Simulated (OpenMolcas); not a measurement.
# CBrCl2F (SMILES FC(Cl)(Cl)Br) at 6 levels

Aim: a comparison of 6 runs (HF/cc-pVDZ, BHLYP/cc-pVDZ, SVWN5/cc-pVDZ, r2SCAN/cc-pVDZ, B3LYP/6-31G*, MP2/cc-pVDZ) of CBrCl2F. 

Program for the calculation: OpenMolcas 26.06.

## Step 1: The molecule

The species is CBrCl2F (5 atoms), meant as a singlet with charge 0. SMILES: `FC(Cl)(Cl)Br`. Geometry: relaxed at PBE0-D4/def2-TZVP.

Bond lengths: F1–C2 1.332 Å, C2–Cl3 1.756 Å, C2–Cl4 1.756 Å, C2–Br5 1.940 Å. Angles: F1–C2–Cl3 108.7°, F1–C2–Cl4 108.7°, F1–C2–Br5 108.1°, Cl3–C2–Cl4 110.6°, Cl3–C2–Br5 110.4°, Cl4–C2–Br5 110.4°.

## Step 2: Energy and gradient at HF/cc-pVDZ (run 1)

The input, job.inp:

```
* CBrCl2F Hartree-Fock

&GATEWAY
  BasLib = $CurrDir
  BasisSet
  F.cc-pVDZ....
  F1 -0.145400 0.066000 1.392100 angstrom
  End of Basis
  BasisSet
  C.cc-pVDZ....
  C2 -0.007200 -0.045400 0.072100 angstrom
  End of Basis
  BasisSet
  Cl.cc-pVDZ....
  Cl3 1.255600 -1.218600 -0.263900 angstrom
  Cl4 -1.537300 -0.570800 -0.611000 angstrom
  End of Basis
  BasisSet
  Br.cc-pVDZ....
  Br5 0.484000 1.695200 -0.630600 angstrom
  End of Basis

&SEWARD

&SCF
  Thresholds = 1e-10 1e-07 1e-07 1e-05
  PrOrbitals = 1 2

&ALASKA
```

The basis set cc-pVDZ is read from a file made from the Basis Set Exchange's data (not shown).

Launch:

```bash
$ export MOLCAS_MEM=1860
$ pymolcas job.inp > job.log
```

Standard output:

```text
--- Start Module: gateway ---
[...]
--- Stop Module: gateway /rc=_RC_ALL_IS_WELL_ ---
[...]
      Basis functions           91
[...]
--- Start Module: scf ---
[...]
       Convergence after  16 Iterations
[...]
::    Total SCF energy                              -3628.6634080321
[...]
      Total spin, S                                     0.0000000000
[...]
      Total electronic charge=   84.000000
      Total            charge=   -0.000000
[...]
      Dipole Moment (debye):
      Origin of the operator (angstrom)=    0.1418    0.3999   -0.2949
                   X=  9.0410E-02               Y=  8.3696E-02               Z= -5.7267E-01           Total=  5.8577E-01
      Quadrupole Moment (debye*angstrom):
[...]
--- Stop Module: scf /rc=_RC_ALL_IS_WELL_ ---
[...]
--- Start Module: alaska ---
[...]
 *              Molecular gradients               *
 **************************************************
  Irreducible representation: a
 ------------------------------------------------------------------------------------------
                              X                       Y                       Z
 ------------------------------------------------------------------------------------------
  F1               -8.82380063948141E-04    1.28412703319225E-03    9.52158434296280E-03
  C2               -4.55600541044765E-04   -5.50310647982766E-03   -6.74358312588419E-03
  CL3              -2.04637975070909E-03    2.32974585610890E-03   -9.29340024994119E-04
  CL4               3.01022871125411E-03    1.14796344580803E-03   -2.97414239037508E-04
  BR5               3.74131644525377E-04    7.41270144828832E-04   -1.55124695307052E-03
 ------------------------------------------------------------------------------------------
--- Stop Module: alaska /rc=_RC_ALL_IS_WELL_ ---
[...]
```

Wall time 11 s (1 thread of Arm Neoverse V2, shared host); peak memory 0.5 GiB.

## Step 3: Energy and forces at BHLYP/cc-pVDZ (run 2)

The input, geom.xyz:

```xyz
5

F     -0.145400     0.066000     1.392100
C     -0.007200    -0.045400     0.072100
Cl     1.255600    -1.218600    -0.263900
Cl    -1.537300    -0.570800    -0.611000
Br     0.484000     1.695200    -0.630600
```

The input, job.input:

```
* CBrCl2F Kohn-Sham DFT
&GATEWAY
BasLib=$CurrDir
Coord=geom.xyz
Basis=cc-pVDZ
Group=NoSym
&SEWARD
GridInput
Grid=UltraFine
End of Grid
&SCF
KSDFT=HYB_GGA_XC_BHANDHLYP
Thresholds=1e-10 1e-07 1e-07 1e-05
PrOrbitals=1 1
&ALASKA
```

The basis set cc-pVDZ is read from a file made from the Basis Set Exchange's data (not shown).

Launch:

```bash
$ export MOLCAS_MEM=1860
$ pymolcas job.input > job.log
```

Standard output:

```text
--- Start Module: gateway ---
[...]
--- Stop Module: gateway /rc=_RC_ALL_IS_WELL_ ---
[...]
      Basis functions           91
[...]
--- Start Module: scf ---
[...]
       Convergence after  14 Iterations
[...]
::    Total KS-DFT energy                           -3632.3917536220
[...]
      Total spin, S                                     0.0000000000
[...]
      Total electronic charge=   84.000000
      Total            charge=   -0.000000
[...]
      Dipole Moment (debye):
      Origin of the operator (angstrom)=    0.1418    0.3999   -0.2949
                   X=  7.0401E-02               Y=  6.1648E-02               Z= -4.5280E-01           Total=  4.6237E-01
      Quadrupole Moment (debye*angstrom):
[...]
--- Stop Module: scf /rc=_RC_ALL_IS_WELL_ ---
[...]
--- Start Module: alaska ---
[...]
 *              Molecular gradients               *
 **************************************************
  Irreducible representation: a
 ------------------------------------------------------------------------------------------
                              X                       Y                       Z
 ------------------------------------------------------------------------------------------
  F1               -2.47326581870766E-04    3.67102837673494E-04    2.69850477936018E-03
  C2               -4.24203946608470E-04   -3.87561920207524E-03   -3.94271176519467E-03
  CL3              -3.75731668247781E-03    3.62575988348723E-03    1.28293799917856E-04
  CL4               4.81540657215618E-03    1.62895428443299E-03    1.19675131182895E-03
  BR5              -3.86559361203354E-04   -1.74619780366925E-03   -8.08381259425062E-05
 ------------------------------------------------------------------------------------------
--- Stop Module: alaska /rc=_RC_ALL_IS_WELL_ ---
[...]
```

It took 27 s on 1 thread of Arm Neoverse V2, shared host; peak memory 0.5 GiB.

Run 3 isn't shown in full; the table further down has it.

## Step 4: Energy and gradient at r2SCAN/cc-pVDZ (run 4)

geom.xyz is that of step 3.

The input, job.inp:

```
>>> EXPORT MOLCAS_PRINT=2
&gateway
baslib=$CurrDir
coord=geom.xyz
basis=cc-pVDZ
group=NoSym
&seward
gridinput
Grid=UltraFine
End of Grid
&scf
ksdft=2
1.0 MGGA_X_R2SCAN
1.0 MGGA_C_R2SCAN
thresholds=1e-10 1e-07 1e-07 1e-05
prorbitals=1 1
&alaska
```

The basis set cc-pVDZ is read from a file made from the Basis Set Exchange's data (not shown).

Launch:

```bash
$ export MOLCAS_MEM=1860
$ pymolcas job.inp > job.log
```

Standard output:

```text
--- Start Module: gateway ---
[...]
--- Stop Module: gateway /rc=_RC_ALL_IS_WELL_ ---
[...]
      Basis functions           91
[...]
--- Start Module: scf ---
[...]
       Convergence after  14 Iterations
[...]
::    Total KS-DFT energy                           -3632.3346657603
[...]
      Total spin, S                                     0.0000000000
[...]
      Total electronic charge=   84.000000
      Total            charge=   -0.000000
[...]
      Dipole Moment (debye):
      Origin of the operator (angstrom)=    0.1418    0.3999   -0.2949
                   X=  2.8008E-02               Y= -8.1914E-03               Z= -2.4216E-01           Total=  2.4391E-01
      Quadrupole Moment (debye*angstrom):
[...]
--- Stop Module: scf /rc=_RC_ALL_IS_WELL_ ---
[...]
--- Start Module: alaska ---
[...]
 *              Molecular gradients               *
 **************************************************
  Irreducible representation: a
 ------------------------------------------------------------------------------------------
                              X                       Y                       Z
 ------------------------------------------------------------------------------------------
  F1                9.89828783992230E-04   -1.07214504311059E-03   -9.94376203350100E-03
  C2               -5.14080482111323E-04   -2.09377056689952E-03    1.21333115741806E-04
  CL3              -9.13714015393552E-03    8.28768545891378E-03    2.08970071793324E-03
  CL4               1.10643349248889E-02    3.59364163012010E-03    4.60309737206721E-03
  BR5              -2.40294307294064E-03   -8.71541147903088E-03    3.12963082794937E-03
 ------------------------------------------------------------------------------------------
--- Stop Module: alaska /rc=_RC_ALL_IS_WELL_ ---
[...]
```

Run time: 35 s. Hardware: 1 thread of Arm Neoverse V2, shared host; peak memory 0.5 GiB.

Run 5 isn't shown in full; the table further down has it.

## Step 5: A single-point energy at MP2/cc-pVDZ (run 6)

The input, job.inp:

```
&gateway
 baslib=$CurrDir
 coord
 5
 angstrom
 F       -0.145400       0.066000       1.392100
 C       -0.007200      -0.045400       0.072100
 Cl       1.255600      -1.218600      -0.263900
 Cl      -1.537300      -0.570800      -0.611000
 Br       0.484000       1.695200      -0.630600
 basis=cc-pVDZ
 group=NoSym

&seward

&scf
 thresholds=1e-10 1e-07 1e-07 1e-05
 prorbitals=1 1

&mbpt2
 frozen=21
```

The basis set cc-pVDZ is read from a file made from the Basis Set Exchange's data (not shown).

Launch:

```bash
$ export MOLCAS_MEM=1860
$ pymolcas job.inp > job.log
```

Standard output:

```text
--- Start Module: gateway ---
[...]
--- Stop Module: gateway /rc=_RC_ALL_IS_WELL_ ---
[...]
      Basis functions           91
[...]
--- Start Module: scf ---
[...]
       Convergence after  15 Iterations
[...]
::    Total SCF energy                              -3628.6634080321
[...]
      Total spin, S                                     0.0000000000
[...]
      Total electronic charge=   84.000000
      Total            charge=   -0.000000
[...]
      Dipole Moment (debye):
      Origin of the operator (angstrom)=    0.1418    0.3999   -0.2949
                   X=  9.0410E-02               Y=  8.3696E-02               Z= -5.7267E-01           Total=  5.8577E-01
      Quadrupole Moment (debye*angstrom):
[...]
--- Stop Module: scf /rc=_RC_ALL_IS_WELL_ ---
[...]
--- Start Module: mbpt2 ---
[...]
WARNING!
Default frozen orbitals as non valence orbitals is overwritten by user input.
Default values:  26
[...]
       Reference weight ( Cref**2 )         =        0.80323
::    Total MBPT2 energy                            -3629.3904886918
[...]
      Total MBPT2 calculations                           0.35      0.41
--- Stop Module: mbpt2 /rc=_RC_ALL_IS_WELL_ ---
[...]
```

It took 7.8 s on 1 thread of Arm Neoverse V2, shared host; peak memory 0.5 GiB.

## Step 6: All runs side by side

```
run                               level  integration grid  Cartesian functions   energy (Eh)  dipole moment (D) of the reference  HOMO energy (eV)  LUMO energy (eV)  wall time
  1                          HF/cc-pVDZ                 –                   no  -3628.663408                                0.59            -11.82              2.41       11 s
  2                       BHLYP/cc-pVDZ         UltraFine                   no  -3632.391754                                0.46             -9.80             -0.40       27 s
  3                       SVWN5/cc-pVDZ         UltraFine                   no  -3624.996720                                0.23             -7.26             -2.61       22 s
  4                      r2SCAN/cc-pVDZ         UltraFine                   no  -3632.334666                                0.24             -7.59             -2.45       35 s
  5  B3LYP/6-31G* (Cartesian functions)         UltraFine                  yes  -3632.188101                                0.24             -8.33             -1.91       32 s
  6                         MP2/cc-pVDZ                 –                   no  -3629.390489                                0.59            -11.82              2.41      7.8 s
```

## Step 7: What came out

| quantity | value |
| --- | --- |
| run 6: total energy | -3629.39049 Eh |
| run 6: dipole moment (mean-field density) | 0.59 D |
| run 6: HOMO energy (Hartree–Fock orbitals) | -11.82 eV |
| run 6: LUMO energy (Hartree–Fock orbitals) | 2.41 eV |
| run 6: HOMO–LUMO gap (Hartree–Fock orbitals) | 14.22 eV |
| run 6: correlation energy (21 core orbitals frozen) | -727.1 mEh |

**Reading.** Over runs 1, 2, 3, 4, 5 the dipole moment (its size) runs from 0.23 D (SVWN5/cc-pVDZ) to 0.59 D (HF/cc-pVDZ). Over runs 1, 2, 3, 4, 5 the HOMO–LUMO gap runs from 4.65 eV (SVWN5/cc-pVDZ) to 14.22 eV (HF/cc-pVDZ). Exact exchange widens orbital gaps. Totals of different functionals can't be ranked against each other. All runs together took 2.2 min, the longest 35 s.
